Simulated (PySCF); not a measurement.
# C5H7NO2: runs on many settings, part 2 of 2

PySCF 2.14.0. Atoms count from 0.

## 4. Nuclear shieldings: X3LYP/pcSseg-1

The job: settings as JSON, then the geometry in Å.

```
{"job": {"kind": "nmr", "xc": "X3LYP", "basis": "pcSseg-1", "pop": true}, "charge": 0, "multiplicity": 1}
C     -2.175884     1.839672     1.583074
C     -1.919049     0.663099     1.034569
O     -0.732934     0.397188     0.432336
C     -0.546678    -0.841360    -0.111766
C      0.591835    -1.165319    -0.722949
N      1.659913    -0.285604    -0.853197
C      2.816997    -0.612389    -1.476490
O      3.057878    -1.678669    -1.981835
H     -1.450685     2.632542     1.572190
H     -3.120325     2.029327     2.054209
H     -2.640387    -0.148137     1.035767
H     -1.362900    -1.545483    -0.024636
H      0.751881    -2.137731    -1.156092
H      1.530910     0.632573    -0.453301
H      3.535013     0.228281    -1.470755
```

With the program's defaults for keys left out, this is: GIAO X3LYP/pcSseg-1 NMR shielding, non-relativistic, gas phase.

The log of the run:

```text
coarse grid: 13008 points
cycle   1  E = -399.4279200120  dE =  1.463e+00  |g| = 9.807e-01  |ddm| = 3.562e+00
cycle   2  E = -398.7130665496  dE =  7.149e-01  |g| = 2.094e+00  |ddm| = 2.758e+00
cycle   3  E = -399.5986416677  dE = -8.856e-01  |g| = 2.905e-01  |ddm| = 2.239e+00
cycle   4  E = -399.6131136576  dE = -1.447e-02  |g| = 1.350e-01  |ddm| = 2.948e-01
cycle   5  E = -399.6162925928  dE = -3.179e-03  |g| = 3.096e-02  |ddm| = 8.918e-02
cycle   6  E = -399.6164980865  dE = -2.055e-04  |g| = 7.130e-03  |ddm| = 2.458e-02
cycle   7  E = -399.6165084240  dE = -1.034e-05  |g| = 2.571e-03  |ddm| = 6.588e-03
cycle   8  E = -399.6165098295  dE = -1.406e-06  |g| = 9.596e-04  |ddm| = 2.786e-03
final grid: 127056 points
cycle   9  E = -399.6972582245  dE = -3.519e-05  |g| = 8.003e-03  |ddm| = 2.666e-02
cycle  10  E = -399.6972295562  dE =  2.867e-05  |g| = 1.454e-02  |ddm| = 1.461e-02
cycle  11  E = -399.6972707106  dE = -4.115e-05  |g| = 2.258e-03  |ddm| = 1.083e-02
cycle  12  E = -399.6972717800  dE = -1.069e-06  |g| = 2.934e-04  |ddm| = 1.787e-03
cycle  13  E = -399.6972717906  dE = -1.062e-08  |g| = 1.647e-04  |ddm| = 2.603e-04
cycle  14  E = -399.6972717951  dE = -4.480e-09  |g| = 4.802e-05  |ddm| = 1.369e-04
cycle  15  E = -399.6972717956  dE = -5.145e-10  |g| = 1.249e-05  |ddm| = 4.852e-05
converged SCF energy = -399.6972717956

GIAO shielding tensors (ppm)
atom      isotropic    diamagn.    paramagn.     s11        s22        s33       span
  0 C       86.326     254.660    -168.334    -15.390    113.444    160.923    176.313
  1 C       23.525     250.211    -226.686    -78.967     66.386     83.156    162.123
  2 O      157.272     403.657    -246.385     70.801    125.032    275.984    205.184
  3 C       46.435     252.314    -205.879    -23.317     76.619     86.003    109.320
  4 C       71.777     253.788    -182.012    -23.476     84.837    153.969    177.445
  5 N      107.059     329.178    -222.120    -14.926    165.095    171.007    185.933
  6 C       25.009     241.341    -216.332    -73.720     60.146     88.600    162.320
  7 O     -102.092     400.055    -502.147   -428.185   -221.256    343.165    771.350
  8 H       27.070      32.862      -5.793     24.828     25.368     31.013      6.185
  9 H       27.461      27.491      -0.030     25.636     26.381     30.366      4.730
 10 H       25.258      29.962      -4.705     23.206     24.188     28.379      5.173
 11 H       25.911      32.310      -6.399     23.244     25.863     28.626      5.382
 12 H       25.198      32.455      -7.257     21.821     25.628     28.144      6.323
 13 H       25.292      37.457     -12.165     19.964     26.081     29.830      9.867
 14 H       23.702      25.519      -1.817     19.454     24.149     27.503      8.048
```

It took 32 s on 1 thread of Arm Neoverse N1, shared host; peak memory 0.87 GiB.

Shifts follow as δ = σ(reference) − σ, with reference shieldings (ppm) from runs at the same level and on the same kind of geometry: ¹H TMS 31.81, ¹³C TMS 182.2, ¹⁵N NH3 266.7, ¹⁷O H2O 336.7. The references are single molecules in the gas phase, so shifts against H2O, NH3, PH3, H3PO4 or CFCl3 are not on the usual liquid scales and can be off by tens of ppm.

```csv
atoms,environment,σ (ppm),δ (ppm)
C1,alkene carbon bearing oxygen,23.5,158.6
C6,amide carbonyl carbon,25.0,157.2
C3,alkene carbon bearing oxygen,46.4,135.7
C4,alkene carbon bearing nitrogen,71.8,110.4
C0,β carbon of an enol-ether or enamine type C=C,86.3,95.8
H14,hydrogen on an amide carbonyl carbon,23.70,8.11
H12,hydrogen on an alkene carbon bearing nitrogen,25.20,6.61
H10,hydrogen on an alkene carbon bearing oxygen,25.26,6.55
H13,hydrogen on an amide-type nitrogen,25.29,6.52
H11,hydrogen on an alkene carbon bearing oxygen,25.91,5.90
H8,hydrogen on a β carbon of an enol-ether or enamine type C=C,27.07,4.74
H9,hydrogen on a β carbon of an enol-ether or enamine type C=C,27.46,4.35
O7,amide-type carbonyl oxygen,-102.1,438.8
O2,ether oxygen,157.3,179.4
N5,amide-type nitrogen,107.1,159.7
```

Charges from the same density, by scheme (e):

```csv
atoms,Mulliken,IAO,Hirshfeld,ESP fit
C0,-0.13,-0.37,-0.13,-0.62
C1,0.07,0.07,0.03,0.07
O2,-0.43,-0.30,-0.09,-0.02
C3,0.14,0.00,0.00,-0.21
C4,0.07,-0.09,-0.02,-0.15
N5,-0.41,-0.30,-0.09,-0.22
C6,0.42,0.31,0.14,0.43
O7,-0.42,-0.47,-0.28,-0.50
```

Mayer bond orders: C0–C1 1.96, C1–O2 0.97, O2–C3 0.96, C3–C4 1.83, C4–N5 1.02, N5–C6 1.16, C6–O7 1.93.

## 5. Excited states and response: HSE06/6-31G

The job, as its differences from that of step 4:

```diff
@@ -1,2 +1,2 @@
-{"job": {"kind": "nmr", "xc": "X3LYP", "basis": "pcSseg-1", "pop": true}, "charge": 0, "multiplicity": 1}
+{"job": {"kind": "uv", "xc": "HSE06", "basis": "6-31G", "nstates": 25, "ntriplets": 0, "tda": true, "scf": {"guess": "1e", "diis": false, "max_cycle": 53}}, "charge": 0, "multiplicity": 1}
 C     -2.175884     1.839672     1.583074
```

With the program's defaults for keys left out, this is: TDA HSE06/6-31G, vertical, gas phase, core orbitals frozen in the response.

The log of the run:

```text
final grid: 127056 points
cycle   1  E = -197.6424462658  dE =  1.373e+02  |g| = 6.265e+00  |ddm| = 3.448e+02
cycle   2  E = -196.3788382673  dE =  1.264e+00  |g| = 9.169e+00  |ddm| = 3.471e+02
cycle   3  E = -160.0165297252  dE =  3.636e+01  |g| = 6.474e+00  |ddm| = 2.836e+02
cycle   4  E = -151.4644622248  dE =  8.552e+00  |g| = 7.475e+00  |ddm| = 2.916e+02
cycle   5  E = -170.7260409239  dE = -1.926e+01  |g| = 6.884e+00  |ddm| = 2.614e+02
cycle   6  E = -150.3159372120  dE =  2.041e+01  |g| = 7.148e+00  |ddm| = 2.583e+02
cycle   7  E = -170.9131162306  dE = -2.060e+01  |g| = 6.872e+00  |ddm| = 2.575e+02
cycle   8  E = -150.3049517618  dE =  2.061e+01  |g| = 7.144e+00  |ddm| = 2.574e+02
cycle   9  E = -170.9170818487  dE = -2.061e+01  |g| = 6.872e+00  |ddm| = 2.574e+02
cycle  10  E = -150.3047136069  dE =  2.061e+01  |g| = 7.144e+00  |ddm| = 2.574e+02
[... 33 cycles left out ...]
cycle  44  E = -150.3047079758  dE =  2.061e+01  |g| = 7.144e+00  |ddm| = 2.574e+02
cycle  45  E = -170.9171750721  dE = -2.061e+01  |g| = 6.872e+00  |ddm| = 2.574e+02
cycle  46  E = -150.3047079758  dE =  2.061e+01  |g| = 7.144e+00  |ddm| = 2.574e+02
cycle  47  E = -170.9171750721  dE = -2.061e+01  |g| = 6.872e+00  |ddm| = 2.574e+02
cycle  48  E = -150.3047079758  dE =  2.061e+01  |g| = 7.144e+00  |ddm| = 2.574e+02
cycle  49  E = -170.9171750721  dE = -2.061e+01  |g| = 6.872e+00  |ddm| = 2.574e+02
cycle  50  E = -150.3047079758  dE =  2.061e+01  |g| = 7.144e+00  |ddm| = 2.574e+02
cycle  51  E = -170.9171750721  dE = -2.061e+01  |g| = 6.872e+00  |ddm| = 2.574e+02
cycle  52  E = -150.3047079758  dE =  2.061e+01  |g| = 7.144e+00  |ddm| = 2.574e+02
cycle  53  E = -170.9171750721  dE = -2.061e+01  |g| = 6.872e+00  |ddm| = 2.574e+02
SCF not converged, last energy = -170.9171750721
```

It took 61 s on 1 thread of Arm Neoverse N1, shared host; peak memory 0.56 GiB.

**What went wrong.** The SCF swings between two densities 20.61 Eh apart: plain iteration without DIIS overshoots. Cure: turn DIIS on. Numbers printed on the way are no properties of the molecule.

## 6. Excited states and response: LDA/def2-SVPD

The job, as its differences from that of step 5:

```diff
@@ -1,2 +1,2 @@
-{"job": {"kind": "uv", "xc": "HSE06", "basis": "6-31G", "nstates": 25, "ntriplets": 0, "tda": true, "scf": {"guess": "1e", "diis": false, "max_cycle": 53}}, "charge": 0, "multiplicity": 1}
+{"job": {"kind": "uv", "xc": "LDA", "basis": "def2-SVPD", "nstates": 25, "ntriplets": 0, "tda": false, "scf": {"aux": "sto-3g", "max_cycle": 50}}, "charge": -1, "multiplicity": 1}
 C     -2.175884     1.839672     1.583074
```

With the program's defaults for keys left out, this is: LDA/def2-SVPD.

The log of the run:

```text
RuntimeError: Electron number 61 and spin 0 are not consistent
Note mol.spin = 2S = Nalpha - Nbeta, not 2S+1
```

Wall time 0.06 s (1 thread of Arm Neoverse N1, shared host).

Why it failed: Charge and multiplicity don't fit the number of electrons: an even count needs an odd multiplicity, and the reverse. Cure: mend the charge or the multiplicity.

## 7. Outcome

The summary covers parts 1 to 2.

| quantity | value |
| --- | --- |
| lowest singlet (PBE0/pcSseg-1) | 5.52 eV (225 nm), f = 0.002 |
| brightest single state of those computed | state 2, 5.59 eV, f = 0.814 |
| largest coupling of the table (mPW1PW91/MINI) | ¹J(C,H) C6–H14, 102.4 Hz |
| ¹³C shifts against TMS (X3LYP/pcSseg-1) | 158.6, 157.2, 135.7, 110.4, 95.8 ppm |
| ¹H shifts against TMS (X3LYP/pcSseg-1) | 8.11, 6.61, 6.55, 6.52, 5.90, 4.74, 4.35 ppm |
| ¹⁷O shifts against H2O (X3LYP/pcSseg-1) | 438.8, 179.4 ppm |
| ¹⁵N shifts against NH3 (X3LYP/pcSseg-1) | 159.7 ppm |
| property runs in this session | 5, of which 2 failed and 1 gave unsound results |

What this shows: Single values in the summary come from the first run of each kind that ended normally (PBE0/pcSseg-1; mPW1PW91/MINI; X3LYP/pcSseg-1), which need not be the best level. A minimal basis gives no usable values, so read them as a test of settings alone. The first singlet state (HOMO−1→LUMO 0.86) lies at 5.52 eV and is weak; of the 25 states computed, the strongest absorption comes from state 2 at 5.59 eV. In the run at mPW1PW91/MINI, the largest coupling of the table is C6–H14, 102.4 Hz, of which the Fermi-contact term gives 100.7 Hz. Couplings across rotatable bonds belong to this one conformer; where others are populated, the observed values are averages. At X3LYP/pcSseg-1: The largest span, 771 ppm, is at O7, where the paramagnetic term is -502 ppm. Couplings from bases without tight functions are rough.
